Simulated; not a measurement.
# ZrTiSi4: properties of a relaxed candidate, part 2 of 3

The task, for ZrTiSi4: see whether it has a gap, which orbitals make up the states near it and how charge is shared, tighten the relaxation, test it by its phonons and get its elastic tensor.

DFT PBE, scalar-relativistic, plane waves, PAW.

### Step 5. A stricter relaxation, on the response runs' mesh and smearing

input.yaml reads:

```yaml
crystal:
  lattice:
    - [3.6285787763, 0.0, 0.0]
    - [0.0, 1.8115294477, 7.1149072781]
    - [0.0, -1.8115294477, 7.1149072781]
  atoms:
    - { symbol: Zr, position: [0.5, 0.1062360035, 0.1062360035] }
    - { symbol: Ti, position: [0.0, 0.8971365996, 0.8971365996] }
    - { symbol: Si, position: [0.0, 0.5471311452, 0.5471311452] }
    - { symbol: Si, position: [0.5, 0.435645769, 0.435645769] }
    - { symbol: Si, position: [0.0, 0.256944186, 0.256944186] }
    - { symbol: Si, position: [0.5, 0.7569062968, 0.7569062968] }
basis:
  ecutwfc: 420
kpoints:
  mp_grid: { grid: [10, 10, 10] }
hamiltonian:
  xc: pbe
scf:
  occupations: { method: fermi_dirac, width: 0.15 }
output:
  forces: true
  stress: true
  eigenvalues: true
relax:
  adjacent_minimum: "off"
  f_tol: 0.001
  max_steps: 60
  cell: { stress_tol: 0.01 }
```

Run with:

```
$ dft run input.yaml --threads 1 --pin off --max-ram 2560MiB --backend cpu --events-out ev --progress --plain --runs-dir out
```

The log of the run:

```text
Warning: RAYON_NUM_THREADS=1 ignored (pool sized by the plan → 1); use --threads N
basis.fft_grid_basis auto: the FFT boxes are laid along the combinations [[1, 0, 0], [0, 1, -1], [0, 0, 1]] of the cell's own vectors, 3.629, 3.623 and 7.342 Å long. The dense box has 25×25×50 points. Along the cell's own vectors, as sized, it would have 25×50×50, 2.00 times as many. Of the 4 symmetry operations that the crystal satisfies within crystal.symmetry.tolerance (time reversal apart; of a slab, those that keep its plane) the dense box along the cell's own vectors carries 4, and the one as laid loses 2 of those. basis.fft_grid_basis: typed keeps the cell's own vectors: state it where this run's energies or levels are differenced outside the engine with another run's, or held beside a run that keeps those vectors.
band count auto-derived: 27 (N_el = 40.0; filled up to band 20; 26 by the electrons, moments and atoms)
Engine: dft, x86_64-unknown-linux-gnu
Pseudopotentials: kind: paw
Pseudopotential: Zr, paw, valence charge 12, recommended cutoff 420 eV (normal), Zr.paw
Pseudopotential: Ti, paw, valence charge 12, recommended cutoff 420 eV (normal), Ti.paw
Pseudopotential: Si, paw, valence charge 4, recommended cutoff 420 eV (normal), Si.paw
Functional definition: PBE
  parameter kappa = 0.804
  parameter beta = 0.06672455060314922
  exchange = pbe_x(kappa = kappa, mu = beta*pi^2/3)
  correlation = pbe_c(beta = beta)
Crystal: 6 atoms, lattice volume = 93.537 Å³
Basis set: ecut = 420 eV, 1813 PW (Γ), FFT grids on a1, a2−a3, a3, exchange–correlation on 50×50×100 points (8 copies of the dense FFT grid, shifted against one another)
Bands: 27, of which v1, the nominal top of the filled ones, is band 20 counted from 1 (19 counted from 0)
Symmetry: 4 space group operations
Space group: Amm2 (ITA 38), of the structure as read, at distance tolerance 4.5e-5 Å
k-points: 186 of 1000 (time reversal used)
Non-local potential: Zr, projectors of the file, l = 0: 3, l = 1: 2, l = 2: 2, l = 3: 2
Non-local potential: Ti, projectors of the file, l = 0: 3, l = 1: 2, l = 2: 3, l = 3: 1
Non-local potential: Si, projectors of the file, l = 0: 2, l = 1: 2, l = 2: 2
PAW form: soft (Blöchl's): semilocal exchange-correlation on the pseudo side does not see the compensation charge
PAW one-centre angular grid: Zr, 590 points (default); XC on 64 Gauss nodes
PAW one-centre angular grid: Ti, 590 points (default); XC on 64 Gauss nodes
PAW one-centre angular grid: Si, 110 points (default); XC on 64 Gauss nodes
Initial density: superposition of atomic densities (neutral atoms: chi_scale 0, normalization atom), corrected by the library's trained network
Initial wavefunctions: pseudopotential atomic-orbital guess
Functional: x = pbe(κ = 0.804, μ = 0.2195149727645171), c = pbe(β = 0.06672455060314922)
SCF iter   1: F=—  HF=-9230.442412 eV  |F-HF|=—  |Δ(HF+E_count)|=         —  Δρ=4.34e-3  dr2=5.76e-2  ethr=1.77e-3  ⟨swp⟩=6.0  Hψ=24948  notcnv=0
preconditioner: auto → Kerker (q_TF=auto, 2.368 Å⁻¹)  [metal: Δε(μ)=0.011 eV  Ē_g=6.618 eV  σ=0.150 eV  W_gap=0.02  n_scr=18 (ndim 8)  ℏωp=18.8 eV  f_vac=0.000  D(μ)=1.65/eV (n_scr^D=6)]
SCF iter   2: F=—  HF=-9230.437830 eV  |F-HF|=—  |Δ(HF+E_count)|=   4.58e-3  Δρ=2.29e-3  dr2=1.95e-2  ethr=1.44e-4  ⟨swp⟩=1.0  Hψ=6511  notcnv=0
SCF iter   3: F=—  HF=-9230.435900 eV  |F-HF|=—  |Δ(HF+E_count)|=   1.93e-3  Δρ=3.20e-4  dr2=3.81e-4  ethr=4.88e-5  ⟨swp⟩=2.0  Hψ=5690  notcnv=0
SCF iter   4: F=—  HF=-9230.435843 eV  |F-HF|=—  |Δ(HF+E_count)|=   5.68e-5  Δρ=9.92e-5  dr2=2.37e-5  ethr=9.54e-7  ⟨swp⟩=2.1  Hψ=6587  notcnv=0
SCF iter   5: F=—  HF=-9230.435861 eV  |F-HF|=—  |Δ(HF+E_count)|=   1.83e-5  Δρ=2.77e-5  dr2=1.11e-6  ethr=5.92e-8  ⟨swp⟩=2.2  Hψ=7268  notcnv=0
SCF iter   6: F=-9230.435861 eV  HF=-9230.435861 eV  |F-HF|=6.27e-9  |Δ(HF+E_count)|=   1.38e-7  Δρ=4.63e-6  dr2=2.30e-8  ethr=2.50e-10  ⟨swp⟩=6.3  Hψ=22891  notcnv=0
SCF 1 converged in 6 iterations: F = -9230.435861 eV  dr2 = 2.30e-8
relax step   1: F+E_penalty+E_count = -9230.43586129 eV  Δ(F+E_penalty+E_count) = +0.000e0 eV  max|allowed force component| = 1.778e-2 eV/Å  Δτ_max = 0.0000 Å  P = +0.139 GPa  Ω = 93.537 Å³  (6 SCF iters, dr2 threshold 1.00e-7 eV, accepted)
Crystal: 6 atoms, lattice volume = 93.695 Å³
Initial density: handed on by an earlier stage of this run
Initial wavefunctions: those handed on with the density
iter 1 solved again at ethr=1.16e-6 eV; its pass at ethr=3.10e-3 eV (dr2=4.65e-4 eV) is discarded
SCF iter   1: F=—  HF=-9230.435891 eV  |F-HF|=—  |Δ(HF+E_count)|=         —  Δρ=3.55e-4  dr2=4.84e-4  ethr=1.16e-6  ⟨swp⟩=2.8  Hψ=24522  notcnv=0
preconditioner: auto → Kerker (q_TF=auto, 2.367 Å⁻¹)  [metal: Δε(μ)=0.005 eV  Ē_g=6.633 eV  σ=0.150 eV  W_gap=0.01  n_scr=18 (ndim 8)  ℏωp=18.8 eV  f_vac=0.000  D(μ)=1.67/eV (n_scr^D=10)]
SCF iter   2: F=—  HF=-9230.435851 eV  |F-HF|=—  |Δ(HF+E_count)|=   4.00e-5  Δρ=1.93e-4  dr2=1.54e-4  ethr=1.16e-6  ⟨swp⟩=1.0  Hψ=5023  notcnv=0
SCF iter   3: F=—  HF=-9230.435847 eV  |F-HF|=—  |Δ(HF+E_count)|=   4.41e-6  Δρ=2.24e-5  dr2=1.56e-6  ethr=3.84e-7  ⟨swp⟩=2.1  Hψ=5771  notcnv=0
iter 4 did not close the SCF: its close was put off for the readings that it lacked (scf_convergence_deferred on its scf_iter line)
SCF iter   4: F=-9230.435846 eV  HF=-9230.435846 eV  |F-HF|=3.21e-8  |Δ(HF+E_count)|=   4.26e-7  Δρ=6.15e-6  dr2=5.40e-8  ethr=3.89e-9  ⟨swp⟩=2.0  Hψ=6733  notcnv=0
iter 5 did not close the SCF: its close was put off for the readings that it lacked (scf_convergence_deferred on its scf_iter line)
SCF iter   5: F=-9230.435846 eV  HF=-9230.435846 eV  |F-HF|=2.26e-9  |Δ(HF+E_count)|=   6.49e-9  Δρ=1.54e-6  dr2=2.90e-9  ethr=1.35e-10  ⟨swp⟩=2.1  Hψ=7429  notcnv=0
SCF iter   6: F=-9230.435846 eV  HF=-9230.435846 eV  |F-HF|=6.00e-11  |Δ(HF+E_count)|=  3.95e-10  Δρ=3.33e-7  dr2=1.21e-10  ethr=7.26e-12  ⟨swp⟩=1.3  Hψ=15065  notcnv=0
SCF 2 converged in 6 iterations: F = -9230.435846 eV  dr2 = 1.21e-10
relax step   2: F+E_penalty+E_count = -9230.43584646 eV  Δ(F+E_penalty+E_count) = +1.483e-5 eV  max|allowed force component| = 2.302e-2 eV/Å  Δτ_max = 0.0026 Å  P = -0.082 GPa  Ω = 93.695 Å³  energy of the carried Pulay correction = -2.597e-5 eV  (6 SCF iters, dr2 threshold 1.68e-7 eV, accepted)
Crystal: 6 atoms, lattice volume = 93.631 Å³
iter 1 solved again at ethr=4.21e-7 eV; its pass at ethr=3.10e-3 eV (dr2=1.68e-4 eV) is discarded
SCF iter   1: F=—  HF=-9230.435944 eV  |F-HF|=—  |Δ(HF+E_count)|=         —  Δρ=2.07e-4  dr2=1.73e-4  ethr=4.21e-7  ⟨swp⟩=2.2  Hψ=22966  notcnv=0
preconditioner: auto → Kerker (q_TF=auto, 2.368 Å⁻¹)  [metal: Δε(μ)=0.006 eV  Ē_g=6.635 eV  σ=0.150 eV  W_gap=0.01  n_scr=18 (ndim 8)  ℏωp=18.8 eV  f_vac=0.000  D(μ)=1.66/eV (n_scr^D=10)]
SCF iter   2: F=—  HF=-9230.435936 eV  |F-HF|=—  |Δ(HF+E_count)|=   8.47e-6  Δρ=1.13e-4  dr2=5.68e-5  ethr=4.21e-7  ⟨swp⟩=1.0  Hψ=5023  notcnv=0
SCF iter   3: F=—  HF=-9230.435951 eV  |F-HF|=—  |Δ(HF+E_count)|=   1.50e-5  Δρ=1.28e-5  dr2=5.72e-7  ethr=1.42e-7  ⟨swp⟩=2.0  Hψ=5676  notcnv=0
SCF iter   4: F=—  HF=-9230.435944 eV  |F-HF|=—  |Δ(HF+E_count)|=   6.39e-6  Δρ=3.33e-6  dr2=2.32e-8  ethr=1.43e-9  ⟨swp⟩=2.1  Hψ=6835  notcnv=0
iter 5 did not close the SCF: its close was put off for the readings that it lacked (scf_convergence_deferred on its scf_iter line)
SCF iter   5: F=-9230.435944 eV  HF=-9230.435944 eV  |F-HF|=7.62e-10  |Δ(HF+E_count)|=   3.20e-9  Δρ=9.12e-7  dr2=1.07e-9  ethr=5.79e-11  ⟨swp⟩=2.1  Hψ=7465  notcnv=0
SCF iter   6: F=-9230.435944 eV  HF=-9230.435944 eV  |F-HF|=1.82e-11  |Δ(HF+E_count)|=  1.49e-10  Δρ=2.04e-7  dr2=5.29e-11  ethr=2.68e-12  ⟨swp⟩=1.5  Hψ=14542  notcnv=0
SCF 3 converged in 6 iterations: F = -9230.435944 eV  dr2 = 5.29e-11
relax step   3: F+E_penalty+E_count = -9230.43594443 eV  Δ(F+E_penalty+E_count) = -9.797e-5 eV  max|allowed force component| = 1.552e-3 eV/Å  Δτ_max = 0.0017 Å  P = +0.005 GPa  Ω = 93.631 Å³  energy of the carried Pulay correction = -1.548e-5 eV  (6 SCF iters, dr2 threshold 5.26e-8 eV, accepted)
Crystal: 6 atoms, lattice volume = 93.633 Å³
iter 1 solved again at ethr=1.96e-10 eV; its pass at ethr=3.10e-3 eV (dr2=7.84e-8 eV) is discarded
SCF iter   1: F=—  HF=-9230.435922 eV  |F-HF|=—  |Δ(HF+E_count)|=         —  Δρ=7.50e-6  dr2=8.25e-8  ethr=1.96e-10  ⟨swp⟩=2.3  Hψ=25324  notcnv=0
preconditioner: auto → Kerker (q_TF=auto, 2.368 Å⁻¹)  [metal: Δε(μ)=0.005 eV  Ē_g=6.635 eV  σ=0.150 eV  W_gap=0.01  n_scr=18 (ndim 8)  ℏωp=18.8 eV  f_vac=0.000  D(μ)=1.66/eV (n_scr^D=10)]
SCF iter   2: F=—  HF=-9230.435945 eV  |F-HF|=—  |Δ(HF+E_count)|=   2.26e-5  Δρ=4.53e-6  dr2=2.99e-8  ethr=1.96e-10  ⟨swp⟩=2.0  Hψ=8207  notcnv=0
SCF iter   3: F=—  HF=-9230.435945 eV  |F-HF|=—  |Δ(HF+E_count)|=   5.81e-9  Δρ=9.64e-7  dr2=7.95e-10  ethr=7.48e-11  ⟨swp⟩=2.1  Hψ=6456  notcnv=0
iter 4 did not close the SCF: its close was put off for the readings that it lacked (scf_convergence_deferred on its scf_iter line)
SCF iter   4: F=-9230.435945 eV  HF=-9230.435945 eV  |F-HF|=2.55e-11  |Δ(HF+E_count)|=  3.82e-11  Δρ=4.65e-7  dr2=1.57e-10  ethr=1.99e-12  ⟨swp⟩=2.4  Hψ=7174  notcnv=0
iter 5 did not close the SCF: its close was put off for the readings that it lacked (scf_convergence_deferred on its scf_iter line)
SCF iter   5: F=-9230.435945 eV  HF=-9230.435945 eV  |F-HF|=1.82e-12  |Δ(HF+E_count)|=  2.00e-11  Δρ=9.28e-8  dr2=6.98e-12  ethr=1.00e-12  ⟨swp⟩=1.0  Hψ=5022  notcnv=0
SCF iter   6: F=-9230.435945 eV  HF=-9230.435945 eV  |F-HF|=3.64e-12  |Δ(HF+E_count)|=  1.82e-12  Δρ=1.10e-8  dr2=1.54e-13  ethr=1.00e-12  ⟨swp⟩=2.0  Hψ=13811  notcnv=0
SCF 4 converged in 6 iterations: F = -9230.435945 eV  dr2 = 1.54e-13
relax step   4: F+E_penalty+E_count = -9230.43594460 eV  Δ(F+E_penalty+E_count) = -1.657e-7 eV  max|allowed force component| = 6.788e-4 eV/Å  Δτ_max = 0.0002 Å  P = +0.001 GPa  Ω = 93.633 Å³  energy of the carried Pulay correction = -1.578e-5 eV  (6 SCF iters, dr2 threshold 3.23e-10 eV, accepted)
Initial wavefunctions: pseudopotential atomic-orbital guess (no wavefunctions were taken with the density)
iter 1 solved again at ethr=1.50e-7 eV; its pass at ethr=3.10e-3 eV (dr2=6.01e-5 eV) is discarded
SCF iter   1: F=—  HF=-9230.435933 eV  |F-HF|=—  |Δ(HF+E_count)|=         —  Δρ=1.25e-5  dr2=5.28e-9  ethr=1.50e-7  ⟨swp⟩=3.0  Hψ=39559  notcnv=0
eigensolver tolerance schedule: the retry pair's looser diagonalisation over-reported the residual by 11374.35 of it (diagonalisation noise at 1.23 of the residual, at the tolerance the schedule requests for it); recorded, not acted on — ethr = c·dr2/N_el stays at c = 1.0e-1
SCF iter   2: F=—  HF=-9230.435958 eV  |F-HF|=—  |Δ(HF+E_count)|=   2.54e-5  Δρ=6.30e-6  dr2=1.14e-9  ethr=1.32e-11  ⟨swp⟩=3.1  Hψ=11614  notcnv=0
SCF iter   3: F=—  HF=-9230.435958 eV  |F-HF|=—  |Δ(HF+E_count)|=   8.78e-8  Δρ=2.84e-6  dr2=2.69e-10  ethr=2.84e-12  ⟨swp⟩=1.0  Hψ=5022  notcnv=0
SCF iter   4: F=—  HF=-9230.435958 eV  |F-HF|=—  |Δ(HF+E_count)|=   2.22e-8  Δρ=8.80e-8  dr2=5.49e-12  ethr=1.00e-12  ⟨swp⟩=1.0  Hψ=5022  notcnv=0
iter 5 did not close the SCF: its close was put off for the readings that it lacked (scf_convergence_deferred on its scf_iter line)
SCF iter   5: F=-9230.435958 eV  HF=-9230.435958 eV  |F-HF|=0.00e0  |Δ(HF+E_count)|=  1.82e-12  Δρ=4.13e-8  dr2=1.11e-12  ethr=1.00e-12  ⟨swp⟩=1.0  Hψ=5022  notcnv=0
iter 6 did not close the SCF: its close was put off for the readings that it lacked (scf_convergence_deferred on its scf_iter line)
SCF iter   6: F=-9230.435958 eV  HF=-9230.435958 eV  |F-HF|=1.82e-12  |Δ(HF+E_count)|=    0.00e0  Δρ=1.37e-8  dr2=9.86e-14  ethr=1.00e-12  ⟨swp⟩=1.0  Hψ=5022  notcnv=0
iter 7 did not close the SCF: its close was put off for the readings that it lacked (scf_convergence_deferred on its scf_iter line)
SCF iter   7: F=-9230.435958 eV  HF=-9230.435958 eV  |F-HF|=1.82e-12  |Δ(HF+E_count)|=  1.82e-12  Δρ=3.61e-9  dr2=7.43e-15  ethr=1.00e-12  ⟨swp⟩=1.0  Hψ=5022  notcnv=0
iter 8 did not close the SCF: its close was put off for the readings that it lacked (scf_convergence_deferred on its scf_iter line)
SCF iter   8: F=-9230.435958 eV  HF=-9230.435958 eV  |F-HF|=1.82e-12  |Δ(HF+E_count)|=  1.82e-12  Δρ=8.09e-10  dr2=3.63e-16  ethr=1.00e-12  ⟨swp⟩=1.0  Hψ=5022  notcnv=0
SCF iter   9: F=-9230.435958 eV  HF=-9230.435958 eV  |F-HF|=1.82e-12  |Δ(HF+E_count)|=  1.82e-12  Δρ=9.15e-11  dr2=5.05e-18  ethr=1.00e-12  ⟨swp⟩=2.0  Hψ=13096  notcnv=0
SCF 5 converged in 9 iterations: F = -9230.435958 eV  dr2 = 5.05e-18
relax step   5: F+E_penalty+E_count = -9230.43595821 eV  Δ(F+E_penalty+E_count) = -1.361e-5 eV  max|allowed force component| = 6.782e-4 eV/Å  Δτ_max = 0.0000 Å  P = +0.001 GPa  Ω = 93.633 Å³  stress off target by 1.93e-3 GPa  SCF on the basis re-selected at this cell (its energy is not comparable with the rows above)  (9 SCF iters)
basis re-selected at this cell: Δ(F+E_penalty+E_count) = -1.361e-5 eV, ΔP = +0.000 GPa vs the last step (what re-selecting the basis moved, of the pressure what is left beyond the Pulay correction that the steps carried, after the strain that the cell walked since its last selection, with what the two solves' SCF thresholds leave and, on support functions, any second-order correction that the steps lacked; it is no measure of the basis error at this ecutwfc). This SCF's stress stands 1.93e-3 GPa from its target on what of the cell is left free (relax.cell.stress_tol is 1.00e-2 GPa) and its largest allowed force component is 6.78e-4 eV/Å (relax.f_tol is 1.00e-3 eV/Å): within both
SCF converged after 9 iterations
Free energy (F): -9230.435958 eV
Harris-Foulkes:  -9230.435958 eV  (|F-HF|=1.82e-12)
Internal energy: -9230.307485 eV  (E = F + TS)
E sigma→0 (E₀):  -9230.371721 eV
Entropy (-TS):   -0.128473 eV (-21.412 meV/atom)
Fermi energy:    12.615705 eV
--- Per-component energies (eV) ---
  E_band       = -179.888684
  E_kinetic    = 776.976165
  E_local      = -1821.113214  (includes V_loc(G=0)·N_el)
  E_nonlocal   = 189.921950
  E_hartree    = 722.011298
  E_xc         = -486.102956
  E_vxc        = -508.406316  (∫ρ·V_xc dr)
  E_paw        = -6052.627489  (= ΣΔE_a)
  E_vpaw       = -261.290030  (= ΣTr[D̂ρ^β])
  E_aug_tail   = 0.000166  (compensation charges beyond the density's cutoff)
  E_ewald      = -2559.373405
  E_smearing   = -0.128473  (= −TS)
  E_closure    = 0.000000  (closes the sum)
  Σ components = -9230.435958   (vs F -9230.435958, Δ=0.00e0)
--- Forces (eV/Å), atoms counted from 1 ---
  atom   1  Zr     0.00000000     0.00000000     0.00001142
  atom   2  Ti    -0.00000000    -0.00000000    -0.00013976
  atom   3  Si    -0.00000000     0.00000000     0.00053827
  atom   4  Si     0.00000000    -0.00000000    -0.00044219
  atom   5  Si     0.00000000     0.00000000    -0.00064595
  atom   6  Si    -0.00000000    -0.00000000     0.00067817
  max |Σ_I F_I| component: 2.80e-8 eV/Å
--- Stress (GPa, compression-positive) ---
       -0.001001       0.000000      -0.000000
        0.000000       0.001691      -0.000000
       -0.000000      -0.000000       0.001933
  P = ⅓ Tr σ = 0.0009 GPa (0.009 kbar)
--- Band table (eV; the first three rows and the last of 186) ---
  k-point 0: bands = ["-44.2957", "-36.0050", "-20.6260", "-20.5926", "-20.5727", "-14.1881", "-14.0678", "-14.0401", "0.0775", "2.0488", "4.5639", "9.1745", "9.6948", "9.7614", "9.7623", "10.1450", "10.3651", "10.4869", "10.5860", "12.9434", "13.1023", "13.7326", "13.9628", "14.2397", "14.2963", "14.8578", "15.3852"]
  k-point 1: bands = ["-44.2954", "-36.0039", "-20.6312", "-20.5920", "-20.5722", "-14.1852", "-14.0885", "-14.0381", "0.1982", "2.0821", "4.7165", "8.3903", "9.4824", "9.7842", "9.8485", "10.0279", "10.0624", "10.7987", "10.9178", "13.0461", "13.1272", "13.6926", "13.8814", "13.9094", "14.4956", "14.6931", "15.5680"]
  k-point 2: bands = ["-44.2946", "-36.0009", "-20.6448", "-20.5903", "-20.5710", "-14.1780", "-14.1422", "-14.0329", "0.5498", "2.1890", "5.1346", "7.0514", "8.6956", "9.7815", "9.8302", "10.0861", "10.2082", "10.9600", "11.2414", "12.5726", "13.1585", "13.4556", "13.6872", "14.0246", "14.3252", "15.0347", "15.6430"]
  k-point 185: bands = ["-44.2929", "-35.9935", "-20.6237", "-20.6214", "-20.5869", "-14.2453", "-14.1610", "-14.0475", "3.0359", "3.1685", "3.7513", "3.8217", "8.7178", "9.0716", "9.5816", "9.6983", "10.4932", "10.6664", "11.6883", "11.9022", "12.7763", "12.9735", "14.1491", "14.8280", "15.1517", "15.3122", "15.5737"]
--- Relaxed structure (4 steps of the walk, 4 accepted, 1 SCFs on fresh bases) ---
  F+E_penalty+E_count = -9230.43595821 eV   max|allowed force component| = 6.782e-4 eV/Å   (the final SCF, on the basis selected at the relaxed cell)
  cell:  # Å, volume = 93.6325 Å³
    - [3.6282570651337585, 1.3855615392059369e-33, 1.1546346160049472e-33]
    - [2.9557312722222602e-33, 1.8134270193930442, 7.115387609063796]
    - [1.572277482399082e-33, -1.8134270193930442, 7.115387609063796]
  atoms:
    - { symbol: Zr, position: [0.49999999999999994, 0.10617509406257367, 0.10617509406257367] }
    - { symbol: Ti, position: [0.0, 0.8971244930967675, 0.8971244930967675] }
    - { symbol: Si, position: [0.0, 0.5471141957167344, 0.5471141957167344] }
    - { symbol: Si, position: [0.49999999999999994, 0.43561022417940265, 0.43561022417940265] }
    - { symbol: Si, position: [0.0, 0.2569775013577512, 0.2569775013577512] }
    - { symbol: Si, position: [0.49999999999999994, 0.7569984916867709, 0.7569984916867709] }
```

It took 3.7 min on 1 thread of Intel Xeon Platinum 8259CL at 2.50GHz (Skylake/Cascade Lake), shared host; peak memory 0.73 GiB.

Relaxation path:

| step | energy from step 1 (eV/cell) | largest force component (eV/Å) | pressure (GPa) | volume (Å³) |
| --- | --- | --- | --- | --- |
| 1 | 0.0000 | 0.0178 | 0.14 | 93.54 |
| 2 | 0.0000 | 0.0230 | -0.08 | 93.69 |
| 3 | -0.0001 | 0.0016 | 0.00 | 93.63 |
| 4 | -0.0001 | 0.0007 | 0.00 | 93.63 |
| 5 | -0.0001 | 0.0007 | 0.00 | 93.63 |

Step 1 is the start. Step 5 repeats the geometry before it on a plane-wave basis chosen anew for that cell, so its energy need not be comparable with the rows above.

Lengths and angles in the start's conventional setting:

|  | before | after | change |
| --- | --- | --- | --- |
| a (Å) | 3.629 | 3.628 | 0.0 % |
| b (Å) | 3.623 | 3.627 | +0.1 % |
| c (Å) | 14.230 | 14.231 | 0.0 % |
| volume (Å³/atom) | 15.59 | 15.61 | +0.1 % |
| shortest distance (Å) | 2.410 | 2.410 | 0.0 % |
| space group (0.01 Å) | Amm2 | Amm2 | same |

The run keeps the 4 symmetry operations of the start, so it could not have lowered the symmetry.

### Step 6. Variant: ecutrho_ratio 12

input.yaml reads:

```yaml
crystal:
  lattice:
    - [3.6282570651, 0.0, 0.0]
    - [0.0, 1.8134270194, 7.1153876091]
    - [0.0, -1.8134270194, 7.1153876091]
  atoms:
    - { symbol: Zr, position: [0.5, 0.1061750941, 0.1061750941] }
    - { symbol: Ti, position: [0.0, 0.8971244931, 0.8971244931] }
    - { symbol: Si, position: [0.0, 0.5471141957, 0.5471141957] }
    - { symbol: Si, position: [0.5, 0.4356102242, 0.4356102242] }
    - { symbol: Si, position: [0.0, 0.2569775014, 0.2569775014] }
    - { symbol: Si, position: [0.5, 0.7569984917, 0.7569984917] }
basis:
  ecutwfc: 420
  ecutrho_ratio: 12
kpoints:
  mp_grid: { grid: [10, 10, 10] }
hamiltonian:
  xc: pbe
scf:
  occupations: { method: fermi_dirac, width: 0.15 }
output:
  forces: true
  eigenvalues: true
  stress: true
```

Run with:

```
$ dft run input.yaml --threads 1 --pin off --max-ram 2560MiB --backend cpu --events-out ev --progress --plain --runs-dir out
```

The log of the run (excerpt; [...] marks lines left out):

```text
Warning: RAYON_NUM_THREADS=1 ignored (pool sized by the plan → 1); use --threads N
[...]
band count auto-derived: 27 (N_el = 40.0; filled up to band 20; 26 by the electrons, moments and atoms)
[...]
[... 3 set-up lines as earlier in the session ...]
[...]
  atom   3  Si     0.00000000     0.00000000     0.00052725
  atom   4  Si     0.00000000     0.00000000    -0.00044471
  atom   5  Si     0.00000000     0.00000000    -0.00064696
  atom   6  Si     0.00000000     0.00000000     0.00068519
[...]
--- Stress (GPa, compression-positive) ---
       -0.001166       0.000000       0.000000
        0.000000       0.001694       0.000000
        0.000000       0.000000       0.001927
  P = ⅓ Tr σ = 0.0008 GPa (0.008 kbar)
--- Band table (eV; the first three rows and the last of 186) ---
[... band rows left out ...]
[...]
```

Run time: 40 s. Hardware: 1 thread of Intel Xeon Platinum 8259CL at 2.50GHz (Skylake/Cascade Lake), shared host; peak memory 0.79 GiB.

| run | ending | energy change | pressure (GPa) | gap (eV) | force (eV/Å) | cycles | time |
| --- | --- | --- | --- | --- | --- | --- | --- |
| step 5 | converged | 0 | 0.0 | 0.00 | 0.00 | 33 | 3.7 min |
| variant | converged | 0.0 meV/atom | 0.0 | 0.00 | 0.00 | 6 | 40 s |

Changing the numerical grids leaves the energy as it was (0.0 meV/atom).

(Part 2 of 3 ends here.)
